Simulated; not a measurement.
**NaTe2: candidate structures**

Which of 2 starting structures gives the lowest energy for NaTe2? Each is relaxed alike.

Computed with an electronic-structure code (DFT PBE, scalar-relativistic, plane waves, PAW, unless a step's input says otherwise).

## Step 1: The system as given

It takes space group P4/mmm (No. 123, tetragonal). Conventional cell: a = 5.053 Å, b = 5.053 Å, c = 3.329 Å, α = 90.00°, β = 90.00°, γ = 90.00°. Around Na (site symmetry 4/mmm) lie 8 Te at 3.03 Å and 2 Na at 3.33 Å. Around Te (site symmetry mmm) lie 4 Na at 3.03 Å and 2 Te at 3.33 Å.

Coordinates:

```xyz
3
Lattice="5.0532 0.0000 0.0000 0.0000 5.0532 0.0000 0.0000 0.0000 3.3288" Properties=species:S:1:pos:R:3 pbc="T T T"
Na    0.0000    0.0000    0.0000
Te    0.0000    2.5266    1.6644
Te    2.5266    0.0000    1.6644
```

This is candidate A: Hg2Rh type (P4/mmm, No. 123).

## Step 2: Quick check of gap, pressure and forces (candidate A)

The input, input.yaml:

```yaml
crystal:
  lattice:
    - [5.0531570831, 0.0, 0.0]
    - [0.0, 5.0531570831, 0.0]
    - [0.0, 0.0, 3.3287991508]
  atoms:
    - { symbol: Na, position: [0.0, 0.0, 0.0] }
    - { symbol: Te, position: [0.0, 0.5, 0.5] }
    - { symbol: Te, position: [0.5, 0.0, 0.5] }
basis:
  ecutwfc: 420
kpoints:
  mp_grid: { grid: [4, 4, 6] }
hamiltonian:
  xc: pbe
scf:
  occupations: { method: gaussian, width: 0.1 }
  lower_state_search: "off"
output:
  forces: true
  stress: true
  eigenvalues: true
```

Command:

```bash
$ dft run input.yaml --threads 1 --pin off --max-ram 2560MiB --backend cpu --events-out ev --progress --plain --runs-dir out
```

The log of the run, shortened:

```text
[...]
SCF converged after 6 iterations
Free energy (F): -15446.626347 eV
[...]
E sigma→0 (E₀):  -15446.619179 eV
Entropy (-TS):   -0.014335 eV (-4.778 meV/atom)
Fermi energy:    7.792067 eV
[...]
--- Forces (eV/Å), atoms counted from 1 ---
  atom   1  Na     0.00000000     0.00000000     0.00000000
  atom   2  Te     0.00000000     0.00000000     0.00000000
  atom   3  Te    -0.00000000    -0.00000000     0.00000000
[...]
--- Stress (GPa, compression-positive) ---
        2.303446       0.000000       0.000000
        0.000000       2.303446       0.000000
        0.000000       0.000000       7.119521
  P = ⅓ Tr σ = 3.9088 GPa (39.088 kbar)
--- Band table (eV; the first three rows and the last of 24) ---
  k-point 0: bands = ["-44.0454", "-28.9824", "-28.9743", "-28.9609", "-28.9609", "-28.9516", "-28.9425", "-28.9383", "-28.9383", "-28.9340", "-28.9266", "-15.9835", "-15.9835", "-15.9617", "-4.5213", "-2.6528", "4.0792", "4.0792", "7.8616", "7.8616", "9.1212", "10.0213", "10.5897", [...]
[...]
```

Run time: 3.6 s. Hardware: 1 thread of Arm Neoverse V1, shared host; peak memory 0.34 GiB.

Read-out: pressure 3.9 GPa, largest force 0.00 eV/Å, gap on this mesh none (metal). The gap decides the next run's mesh: 10×10×14 points.

## Step 3: Relaxing cell and atoms (candidate A)

Changes to input.yaml since step 2:

```diff
@@ -12,3 +12,3 @@
 kpoints:
-  mp_grid: { grid: [4, 4, 6] }
+  mp_grid: { grid: [10, 10, 14] }
 hamiltonian:
@@ -17,3 +17,2 @@
   occupations: { method: gaussian, width: 0.1 }
-  lower_state_search: "off"
 output:
@@ -22 +21,6 @@
   eigenvalues: true
+relax:
+  adjacent_minimum: "off"
+  f_tol: 0.01
+  max_steps: 80
+  cell: { stress_tol: 0.05 }
```

Command:

```bash
$ dft run input.yaml --threads 1 --pin off --max-ram 2560MiB --backend cpu --events-out ev --progress --plain --runs-dir out
```

The log of the run:

```text
Warning: RAYON_NUM_THREADS=1 ignored (pool sized by the plan → 1); use --threads N
Engine: dft, aarch64-unknown-linux-gnu
Pseudopotentials: kind: paw
Pseudopotential: Na, paw, valence charge 9, recommended cutoff 420 eV (normal), Na.paw
Pseudopotential: Te, paw, valence charge 16, recommended cutoff 420 eV (normal), Te.paw
Functional definition: PBE
  parameter kappa = 0.804
  parameter beta = 0.06672455060314922
  exchange = pbe_x(kappa = kappa, mu = beta*pi^2/3)
  correlation = pbe_c(beta = beta)
Crystal: 3 atoms, lattice volume = 84.999 Å³
Basis set: ecut = 420 eV, 1679 PW (Γ), exchange–correlation on 72×72×48 points (8 copies of the dense FFT grid, shifted against one another)
Bands: 25, of which v1, the nominal top of the filled ones, is band 21 counted from 1 (20 counted from 0)
Symmetry: 16 space group operations
Space group: P4/mmm (ITA 123), of the structure as read, at distance tolerance 4.4e-5 Å
k-points: 168 of 1400
Non-local potential: Na, projectors of the file, l = 0: 3, l = 1: 2, l = 2: 1
Non-local potential: Te, projectors of the file, l = 0: 2, l = 1: 2, l = 2: 2, l = 3: 2
PAW form: soft (Blöchl's): semilocal exchange-correlation on the pseudo side does not see the compensation charge
PAW one-centre angular grid: Na, 110 points (default); XC on 64 Gauss nodes
PAW one-centre angular grid: Te, 590 points (default); XC on 64 Gauss nodes
Initial density: superposition of atomic densities (neutral atoms: chi_scale 0, normalization atom), corrected by the library's trained network
Initial wavefunctions: pseudopotential atomic-orbital guess
Functional: x = pbe(κ = 0.804, μ = 0.2195149727645171), c = pbe(β = 0.06672455060314922)
SCF iter   1: F=—  HF=-15446.766794 eV  |F-HF|=—  |Δ(HF+E_count)|=         —  Δρ=1.36e-3  dr2=2.28e-3  ethr=1.77e-3  ⟨swp⟩=6.6  Hψ=19393  notcnv=0
preconditioner: auto → LDOS  [metal: Δε(μ)=0.008 eV  Ē_g=8.968 eV  σ=0.100 eV  W_gap=0.05  n_scr=18 (ndim 8)  ℏωp=14.5 eV  f_vac=0.048  D(μ)=1.81/eV (n_scr^D=10)  β→1.0]
SCF iter   2: F=—  HF=-15446.765065 eV  |F-HF|=—  |Δ(HF+E_count)|=   1.73e-3  Δρ=8.02e-4  dr2=2.61e-4  ethr=5.56e-6  ⟨swp⟩=2.0  Hψ=8983  notcnv=0
SCF iter   3: F=—  HF=-15446.764974 eV  |F-HF|=—  |Δ(HF+E_count)|=   9.06e-5  Δρ=2.93e-4  dr2=5.12e-5  ethr=6.37e-7  ⟨swp⟩=2.0  Hψ=7559  notcnv=0
SCF iter   4: F=—  HF=-15446.764859 eV  |F-HF|=—  |Δ(HF+E_count)|=   1.15e-4  Δρ=8.00e-5  dr2=7.53e-6  ethr=1.25e-7  ⟨swp⟩=2.1  Hψ=7055  notcnv=0
SCF iter   5: F=—  HF=-15446.764856 eV  |F-HF|=—  |Δ(HF+E_count)|=   2.93e-6  Δρ=2.91e-5  dr2=4.30e-7  ethr=1.84e-8  ⟨swp⟩=2.0  Hψ=7258  notcnv=0
SCF iter   6: F=-15446.764856 eV  HF=-15446.764856 eV  |F-HF|=1.16e-8  |Δ(HF+E_count)|=   2.14e-7  Δρ=5.07e-6  dr2=1.63e-8  ethr=2.44e-10  ⟨swp⟩=7.5  Hψ=20306  notcnv=0
SCF 1 converged in 6 iterations: F = -15446.764856 eV  dr2 = 1.63e-8
relax step   1: F+E_penalty+E_count = -15446.76485605 eV  Δ(F+E_penalty+E_count) = +0.000e0 eV  max|allowed force component| = 7.100e-29 eV/Å  Δτ_max = 0.0000 Å  P = +3.697 GPa  Ω = 84.999 Å³  (6 SCF iters, dr2 threshold 1.00e-7 eV, accepted)
Crystal: 3 atoms, lattice volume = 93.663 Å³
Basis set: ecut = 420 eV, 1843 PW (Γ), exchange–correlation on 72×72×48 points (8 copies of the dense FFT grid, shifted against one another)
Initial density: handed on by an earlier stage of this run
Initial wavefunctions: those handed on with the density
iter 1 solved again at ethr=4.81e-5 eV; its pass at ethr=3.10e-3 eV (dr2=1.97e-2 eV) is discarded
SCF iter   1: F=—  HF=-15446.889176 eV  |F-HF|=—  |Δ(HF+E_count)|=         —  Δρ=2.94e-3  dr2=1.98e-2  ethr=4.81e-5  ⟨swp⟩=2.0  Hψ=23537  notcnv=0
preconditioner: auto → LDOS  [metal: Δε(μ)=0.013 eV  Ē_g=8.671 eV  σ=0.100 eV  W_gap=0.07  n_scr=18 (ndim 8)  ℏωp=13.8 eV  f_vac=0.074  D(μ)=2.08/eV (n_scr^D=10)  β→1.0]
SCF iter   2: F=—  HF=-15446.882090 eV  |F-HF|=—  |Δ(HF+E_count)|=   7.09e-3  Δρ=1.92e-3  dr2=1.88e-3  ethr=4.81e-5  ⟨swp⟩=2.0  Hψ=8350  notcnv=0
SCF iter   3: F=—  HF=-15446.881635 eV  |F-HF|=—  |Δ(HF+E_count)|=   4.55e-4  Δρ=5.73e-4  dr2=1.98e-4  ethr=4.58e-6  ⟨swp⟩=2.0  Hψ=7626  notcnv=0
SCF iter   4: F=—  HF=-15446.881457 eV  |F-HF|=—  |Δ(HF+E_count)|=   1.78e-4  Δρ=7.59e-5  dr2=1.52e-5  ethr=4.84e-7  ⟨swp⟩=2.0  Hψ=7272  notcnv=0
SCF iter   5: F=—  HF=-15446.881456 eV  |F-HF|=—  |Δ(HF+E_count)|=   1.28e-6  Δρ=1.97e-5  dr2=4.68e-7  ethr=3.70e-8  ⟨swp⟩=2.0  Hψ=5217  notcnv=0
SCF iter   6: F=-15446.881456 eV  HF=-15446.881456 eV  |F-HF|=6.29e-9  |Δ(HF+E_count)|=   2.96e-7  Δρ=2.97e-6  dr2=9.54e-9  ethr=7.32e-10  ⟨swp⟩=6.5  Hψ=17614  notcnv=0
SCF 2 converged in 6 iterations: F = -15446.881456 eV  dr2 = 9.54e-9
relax step   2: F+E_penalty+E_count = -15446.88145627 eV  Δ(F+E_penalty+E_count) = -1.166e-1 eV  max|allowed force component| = 3.418e-29 eV/Å  Δτ_max = 0.0000 Å  P = +0.089 GPa  Ω = 93.663 Å³  energy of the carried Pulay correction = -9.785e-4 eV  (6 SCF iters, dr2 threshold 3.00e-7 eV, accepted)
Crystal: 3 atoms, lattice volume = 96.580 Å³
Basis set: ecut = 420 eV, 1871 PW (Γ), exchange–correlation on 72×72×48 points (8 copies of the dense FFT grid, shifted against one another)
iter 1 solved again at ethr=1.34e-5 eV; its pass at ethr=3.10e-3 eV (dr2=5.50e-3 eV) is discarded
SCF iter   1: F=—  HF=-15446.959495 eV  |F-HF|=—  |Δ(HF+E_count)|=         —  Δρ=1.95e-3  dr2=4.87e-3  ethr=1.34e-5  ⟨swp⟩=2.0  Hψ=25995  notcnv=0
preconditioner: auto → LDOS  [metal: Δε(μ)=0.008 eV  Ē_g=8.587 eV  σ=0.100 eV  W_gap=0.04  n_scr=22 (ndim 8)  ℏωp=13.6 eV  f_vac=0.077  D(μ)=2.09/eV (n_scr^D=10)  β→1.0]
SCF iter   2: F=—  HF=-15446.958016 eV  |F-HF|=—  |Δ(HF+E_count)|=   1.48e-3  Δρ=7.35e-4  dr2=2.90e-4  ethr=1.19e-5  ⟨swp⟩=2.0  Hψ=7600  notcnv=0
SCF iter   3: F=—  HF=-15446.957992 eV  |F-HF|=—  |Δ(HF+E_count)|=   2.32e-5  Δρ=3.19e-4  dr2=4.96e-5  ethr=7.08e-7  ⟨swp⟩=2.0  Hψ=7631  notcnv=0
SCF iter   4: F=—  HF=-15446.957965 eV  |F-HF|=—  |Δ(HF+E_count)|=   2.70e-5  Δρ=5.70e-5  dr2=3.10e-6  ethr=1.21e-7  ⟨swp⟩=2.0  Hψ=7191  notcnv=0
SCF iter   5: F=-15446.957966 eV  HF=-15446.957966 eV  |F-HF|=5.89e-9  |Δ(HF+E_count)|=   1.77e-7  Δρ=1.42e-5  dr2=1.56e-7  ethr=7.32e-10  ⟨swp⟩=7.2  Hψ=20449  notcnv=0
SCF 3 converged in 5 iterations: F = -15446.957966 eV  dr2 = 1.56e-7
relax step   3: F+E_penalty+E_count = -15446.95796552 eV  Δ(F+E_penalty+E_count) = -7.651e-2 eV  max|allowed force component| = 1.466e-29 eV/Å  Δτ_max = 0.0000 Å  P = -0.563 GPa  Ω = 96.580 Å³  energy of the carried Pulay correction = -1.253e-3 eV  (5 SCF iters, dr2 threshold 3.00e-7 eV, accepted)
[... from here on, the SCF cycles and remarks between the steps are left out ...]
relax step   4: F+E_penalty+E_count = -15447.01201468 eV  Δ(F+E_penalty+E_count) = -5.405e-2 eV  max|allowed force component| = 1.045e-29 eV/Å  Δτ_max = 0.0000 Å  P = -0.556 GPa  Ω = 97.820 Å³  energy of the carried Pulay correction = -1.346e-3 eV  (5 SCF iters, dr2 threshold 3.00e-7 eV, accepted)
relax step   5: F+E_penalty+E_count = -15447.04442028 eV  Δ(F+E_penalty+E_count) = -3.241e-2 eV  max|allowed force component| = 1.683e-29 eV/Å  Δτ_max = 0.0000 Å  P = +0.153 GPa  Ω = 97.553 Å³  energy of the carried Pulay correction = -1.274e-3 eV  (5 SCF iters, dr2 threshold 3.00e-7 eV, accepted)
relax step   6: F+E_penalty+E_count = -15447.04723362 eV  Δ(F+E_penalty+E_count) = -2.813e-3 eV  max|allowed force component| = 7.560e-30 eV/Å  Δτ_max = 0.0000 Å  P = +0.175 GPa  Ω = 98.373 Å³  energy of the carried Pulay correction = -1.341e-3 eV  (5 SCF iters, dr2 threshold 2.41e-7 eV, accepted)
relax step   7: F+E_penalty+E_count = -15447.04750996 eV  Δ(F+E_penalty+E_count) = -2.763e-4 eV  max|allowed force component| = 1.062e-29 eV/Å  Δτ_max = 0.0000 Å  P = +0.028 GPa  Ω = 98.701 Å³  energy of the carried Pulay correction = -1.377e-3 eV  (4 SCF iters, dr2 threshold 2.09e-7 eV, accepted)
relax step   8: F+E_penalty+E_count = -15447.05663729 eV  Δ(F+E_penalty+E_count) = -9.127e-3 eV  max|allowed force component| = 8.940e-30 eV/Å  Δτ_max = 0.0000 Å  P = +0.240 GPa  Ω = 98.701 Å³  stress off target by 3.46e-1 GPa  SCF on the basis re-selected at this cell (its energy is not comparable with the rows above)  (7 SCF iters)
relax step   9: F+E_penalty+E_count = -15447.05908313 eV  Δ(F+E_penalty+E_count) = -2.446e-3 eV  max|allowed force component| = 4.010e-30 eV/Å  Δτ_max = 0.0000 Å  P = +0.081 GPa  Ω = 100.128 Å³  energy of the carried Pulay correction = -1.327e-4 eV  (5 SCF iters, dr2 threshold 2.99e-7 eV, accepted)
relax step  10: F+E_penalty+E_count = -15447.05916104 eV  Δ(F+E_penalty+E_count) = -7.791e-5 eV  max|allowed force component| = 7.629e-29 eV/Å  Δτ_max = 0.0000 Å  P = -0.004 GPa  Ω = 100.600 Å³  energy of the carried Pulay correction = -1.803e-4 eV  (5 SCF iters, dr2 threshold 1.82e-8 eV, accepted)
iter 1 solved again at ethr=2.86e-7 eV; its pass at ethr=3.10e-3 eV (dr2=1.17e-4 eV) is discarded
SCF iter   1: F=—  HF=-15447.057036 eV  |F-HF|=—  |Δ(HF+E_count)|=         —  Δρ=2.33e-4  dr2=1.36e-6  ethr=2.86e-7  ⟨swp⟩=3.1  Hψ=30337  notcnv=0
preconditioner: auto → LDOS  [metal: Δε(μ)=0.007 eV  Ē_g=8.625 eV  σ=0.100 eV  W_gap=0.04  n_scr=14 (ndim 8)  ℏωp=13.3 eV  f_vac=0.100  D(μ)=2.27/eV (n_scr^D=8)  β→1.0]
SCF iter   2: F=—  HF=-15447.059327 eV  |F-HF|=—  |Δ(HF+E_count)|=   2.29e-3  Δρ=8.92e-6  dr2=1.56e-7  ethr=3.32e-9  ⟨swp⟩=2.6  Hψ=7797  notcnv=0
SCF iter   3: F=—  HF=-15447.059327 eV  |F-HF|=—  |Δ(HF+E_count)|=   1.02e-7  Δρ=3.78e-6  dr2=1.90e-8  ethr=3.80e-10  ⟨swp⟩=2.1  Hψ=5984  notcnv=0
SCF iter   4: F=—  HF=-15447.059327 eV  |F-HF|=—  |Δ(HF+E_count)|=   1.07e-7  Δρ=1.85e-6  dr2=2.90e-9  ethr=4.63e-11  ⟨swp⟩=2.0  Hψ=7641  notcnv=0
SCF iter   5: F=—  HF=-15447.059327 eV  |F-HF|=—  |Δ(HF+E_count)|=  8.91e-11  Δρ=6.63e-7  dr2=2.38e-10  ethr=7.07e-12  ⟨swp⟩=2.0  Hψ=7584  notcnv=0
SCF iter   6: F=-15447.059327 eV  HF=-15447.059327 eV  |F-HF|=2.91e-11  |Δ(HF+E_count)|=  1.11e-10  Δρ=8.96e-8  dr2=4.53e-12  ethr=1.00e-12  ⟨swp⟩=6.6  Hψ=20654  notcnv=0
SCF 11 converged in 6 iterations: F = -15447.059327 eV  dr2 = 4.53e-12
relax step  11: F+E_penalty+E_count = -15447.05932732 eV  Δ(F+E_penalty+E_count) = -1.663e-4 eV  max|allowed force component| = 7.626e-29 eV/Å  Δτ_max = 0.0000 Å  P = -0.006 GPa  Ω = 100.600 Å³  stress off target by 1.03e-2 GPa  SCF on the basis re-selected at this cell (its energy is not comparable with the rows above)  (6 SCF iters)
basis re-selected at this cell: Δ(F+E_penalty+E_count) = -1.663e-4 eV, ΔP = -0.002 GPa vs the last step (what re-selecting the basis moved, of the pressure what is left beyond the Pulay correction that the steps carried, after the strain that the cell walked since its last selection, with what the two solves' SCF thresholds leave and, on support functions, any second-order correction that the steps lacked; it is no measure of the basis error at this ecutwfc). This SCF's stress stands 1.03e-2 GPa from its target on what of the cell is left free (relax.cell.stress_tol is 5.00e-2 GPa) and its largest allowed force component is 7.63e-29 eV/Å (relax.f_tol is 1.00e-2 eV/Å): within both
SCF converged after 6 iterations
Free energy (F): -15447.059327 eV
Harris-Foulkes:  -15447.059327 eV  (|F-HF|=2.91e-11)
Internal energy: -15447.047994 eV  (E = F + TS)
E sigma→0 (E₀):  -15447.053661 eV
Entropy (-TS):   -0.011333 eV (-3.778 meV/atom)
Fermi energy:    5.685760 eV
--- Per-component energies (eV) ---
  E_band       = -806.071071
  E_kinetic    = 480.736740
  E_local      = -4311.051390  (includes V_loc(G=0)·N_el)
  E_nonlocal   = -505.331202
  E_hartree    = 2293.308807
  E_xc         = -286.795621
  E_vxc        = -257.265966  (∫ρ·V_xc dr)
  E_paw        = -9587.776172  (= ΣΔE_a)
  E_vpaw       = -799.776608  (= ΣTr[D̂ρ^β])
  E_aug_tail   = -0.000376  (compensation charges beyond the density's cutoff)
  E_ewald      = -3530.138779
  E_smearing   = -0.011333  (= −TS)
  E_closure    = 0.000000  (closes the sum)
  Σ components = -15447.059327   (vs F -15447.059327, Δ=0.00e0)
--- Forces (eV/Å), atoms counted from 1 ---
  atom   1  Na     0.00000000     0.00000000     0.00000000
  atom   2  Te    -0.00000000    -0.00000000     0.00000000
  atom   3  Te    -0.00000000    -0.00000000    -0.00000000
  max |Σ_I F_I| component: 2.07e-28 eV/Å
--- Stress (GPa, compression-positive) ---
       -0.003578      -0.000000       0.000000
       -0.000000      -0.003578       0.000000
        0.000000       0.000000      -0.010263
  P = ⅓ Tr σ = -0.0058 GPa (-0.058 kbar)
--- Band table (eV; the first three rows and the last of 168) ---
  k-point 0: bands = ["-46.4494", "-30.9951", "-30.9939", "-30.8656", "-30.8656", "-30.8503", "-30.8503", "-30.7211", "-30.7199", "-30.7183", "-30.7142", "-18.3570", "-18.3570", "-18.3348", "-6.2886", "-5.6066", "2.3717", "2.3717", "4.5696", "4.5696", "7.2126", "9.6123", "9.9276", "10.2550", "10.4564"]
  k-point 1: bands = ["-46.4488", "-30.9891", "-30.9878", "-30.8672", "-30.8672", "-30.8520", "-30.8520", "-30.7210", "-30.7198", "-30.7181", "-30.7140", "-18.3560", "-18.3560", "-18.3423", "-6.2091", "-5.5276", "2.4475", "2.4475", "4.6442", "4.6442", "7.2969", "9.0345", "9.6418", "9.6942", "10.3343"]
  k-point 2: bands = ["-46.4473", "-30.9720", "-30.9708", "-30.8720", "-30.8720", "-30.8569", "-30.8569", "-30.7205", "-30.7193", "-30.7177", "-30.7136", "-18.3632", "-18.3533", "-18.3533", "-5.9723", "-5.2922", "2.6710", "2.6710", "4.8628", "4.8628", "7.2923", "7.5535", "7.9704", "9.9353", "10.5718"]
  k-point 167: bands = ["-46.4381", "-30.9000", "-30.8993", "-30.8855", "-30.8847", "-30.8711", "-30.8711", "-30.7171", "-30.7171", "-30.7132", "-30.7132", "-18.4841", "-18.3378", "-18.3378", "-3.2840", "-3.2840", "1.0793", "1.0793", "3.8216", "4.7465", "6.6964", "7.2026", "8.4394", "9.6426", "13.0808"]
--- Relaxed structure (9 steps of the walk, 9 accepted, 2 SCFs on fresh bases) ---
  F+E_penalty+E_count = -15447.05932732 eV   max|allowed force component| = 7.626e-29 eV/Å   (the final SCF, on the basis selected at the relaxed cell)
  cell:  # Å, volume = 100.5999 Å³
    - [5.791364246527086, 1.2173858348602999e-33, 0.0]
    - [1.2173858348602999e-33, 5.791364246527086, 0.0]
    - [0.0, 0.0, 2.9994107201176803]
  atoms:
    - { symbol: Na, position: [2.132611880104522e-34, -6.927671755151971e-35, 0.0] }
    - { symbol: Te, position: [-9.5746268765354e-34, 0.5, 0.5000000000000001] }
    - { symbol: Te, position: [0.5, -6.942792427544877e-35, 0.5000000000000001] }
```

Wall time 4.6 min (1 thread of Arm Neoverse V1, shared host); peak memory 0.58 GiB.

The steps of the relaxation:

| step | E - E(step 1) (eV/cell) | largest force component (eV/Å) | pressure (GPa) | volume (Å³) |
| --- | --- | --- | --- | --- |
| 1 | 0.0000 | 0.0000 | 3.70 | 85.00 |
| 2 | -0.1166 | 0.0000 | 0.09 | 93.66 |
| 3 | -0.1931 | 0.0000 | -0.56 | 96.58 |
| 4 | -0.2472 | 0.0000 | -0.56 | 97.82 |
| 5 | -0.2796 | 0.0000 | 0.15 | 97.55 |
| 6 | -0.2824 | 0.0000 | 0.17 | 98.37 |
| 7 | -0.2827 | 0.0000 | 0.03 | 98.70 |
| 8 | -0.2918 | 0.0000 | 0.24 | 98.70 |
| 9 | -0.2942 | 0.0000 | 0.08 | 100.13 |
| 10 | -0.2943 | 0.0000 | 0.00 | 100.60 |
| 11 | -0.2945 | 0.0000 | -0.01 | 100.60 |

Step 1 is the start. Steps 8, 11 each repeat the geometry before them on a plane-wave basis chosen anew, so the energy can jump there without any move.

|  | before | after | change |
| --- | --- | --- | --- |
| a (Å) | 5.053 | 5.791 | +14.6 % |
| b (Å) | 5.053 | 5.791 | +14.6 % |
| c (Å) | 3.329 | 2.999 | -9.9 % |
| volume (Å³/atom) | 28.33 | 33.53 | +18.4 % |
| shortest distance (Å) | 3.026 | 2.999 | -0.9 % |
| space group (0.01 Å) | P4/mmm | P4/mmm | same |

The run keeps the 16 symmetry operations of the start, so it could not have lowered the symmetry.

## Step 4: Second relaxation, mesh chosen anew (candidate A)

Changes to input.yaml since step 3:

```diff
@@ -2,5 +2,5 @@
   lattice:
-    - [5.0531570831, 0.0, 0.0]
-    - [0.0, 5.0531570831, 0.0]
-    - [0.0, 0.0, 3.3287991508]
+    - [5.7913642465, 0.0, 0.0]
+    - [0.0, 5.7913642465, 0.0]
+    - [0.0, 0.0, 2.9994107201]
   atoms:
@@ -12,3 +12,3 @@
 kpoints:
-  mp_grid: { grid: [10, 10, 14] }
+  mp_grid: { grid: [8, 8, 16] }
 hamiltonian:
```

Command:

```bash
$ dft run input.yaml --threads 1 --pin off --max-ram 2560MiB --backend cpu --events-out ev --progress --plain --runs-dir out
```

The log of the run, shortened:

```text
Warning: RAYON_NUM_THREADS=1 ignored (pool sized by the plan → 1); use --threads N
[...]
[... 4 set-up lines as earlier in the session ...]
[...]
Crystal: 3 atoms, lattice volume = 100.600 Å³
[...]
  F+E_penalty+E_count = -15447.12478954 eV   max|allowed force component| = 6.771e-29 eV/Å   (the final SCF, on the basis selected at the relaxed cell)
  cell:  # Å, volume = 100.4673 Å³
    - [5.771322639861293, -1.4988867370409384e-34, 0.0]
    - [-1.4988867370409384e-34, 5.771322639861293, 0.0]
    - [0.0, 0.0, 3.0162971016403812]
  atoms:
    - { symbol: Na, position: [-1.5250087049032794e-35, -8.11894607756848e-39, 0.0] }
    - { symbol: Te, position: [4.098985243028407e-35, 0.5, 0.5000000000000001] }
    - { symbol: Te, position: [0.5, 2.0784501958575338e-36, 0.5000000000000001] }
```

Run time: 87 s. Hardware: 1 thread of Arm Neoverse V1, shared host; peak memory 0.53 GiB.

The steps of the relaxation:

```csv
step,E - E(step 1) (eV/cell),largest force component (eV/Å),pressure (GPa),volume (Å³)
1,0.0000,0.0000,0.14,100.60
2,-0.0014,0.0000,-0.13,100.74
3,-0.0016,0.0000,-0.03,100.47
4,-0.0016,0.0000,-0.03,100.47
```

Step 1 is the start. Step 4 repeats the geometry before it on a plane-wave basis chosen anew for that cell, so its energy need not be comparable with the rows above.

|  | before | after | change |
| --- | --- | --- | --- |
| a (Å) | 5.791 | 5.771 | -0.3 % |
| b (Å) | 5.791 | 5.771 | -0.3 % |
| c (Å) | 2.999 | 3.016 | +0.6 % |
| volume (Å³/atom) | 33.53 | 33.49 | -0.1 % |
| shortest distance (Å) | 2.999 | 3.016 | +0.6 % |
| space group (0.01 Å) | P4/mmm | P4/mmm | same |

Forces and stress were held to the start's 16 operations: a distortion of lower symmetry was not tested.

## Step 5: Candidate B: CaCl2 type (Pnnm, No. 58)

It takes space group Pnnm (No. 58, orthorhombic). The conventional cell has a = 6.404 Å, b = 6.599 Å, c = 4.311 Å, α = 90.00°, β = 90.00°, γ = 90.00°. Na (site symmetry 2/m) has 6 Te at 2.78 to 2.84 Å as nearest neighbours. Te (site symmetry m) has 3 Na at 2.78 to 2.84 Å as nearest neighbours.

```cif
data_structure
_symmetry_space_group_name_H-M 'P 1'
_symmetry_Int_Tables_number 1
_cell_length_a 6.4045
_cell_length_b 6.5995
_cell_length_c 4.3107
_cell_angle_alpha 90.000
_cell_angle_beta 90.000
_cell_angle_gamma 90.000
_cell_volume 182.20
loop_
_atom_site_label
_atom_site_type_symbol
_atom_site_fract_x
_atom_site_fract_y
_atom_site_fract_z
_atom_site_occupancy
Na1 Na 0.50000 0.50000 0.50000 1
Na2 Na 0.00000 0.00000 0.00000 1
Te1 Te 0.22500 0.82500 0.50000 1
Te2 Te 0.72500 0.67500 0.00000 1
Te3 Te 0.77500 0.17500 0.50000 1
Te4 Te 0.27500 0.32500 0.00000 1
```

[end of part 1 of 3]
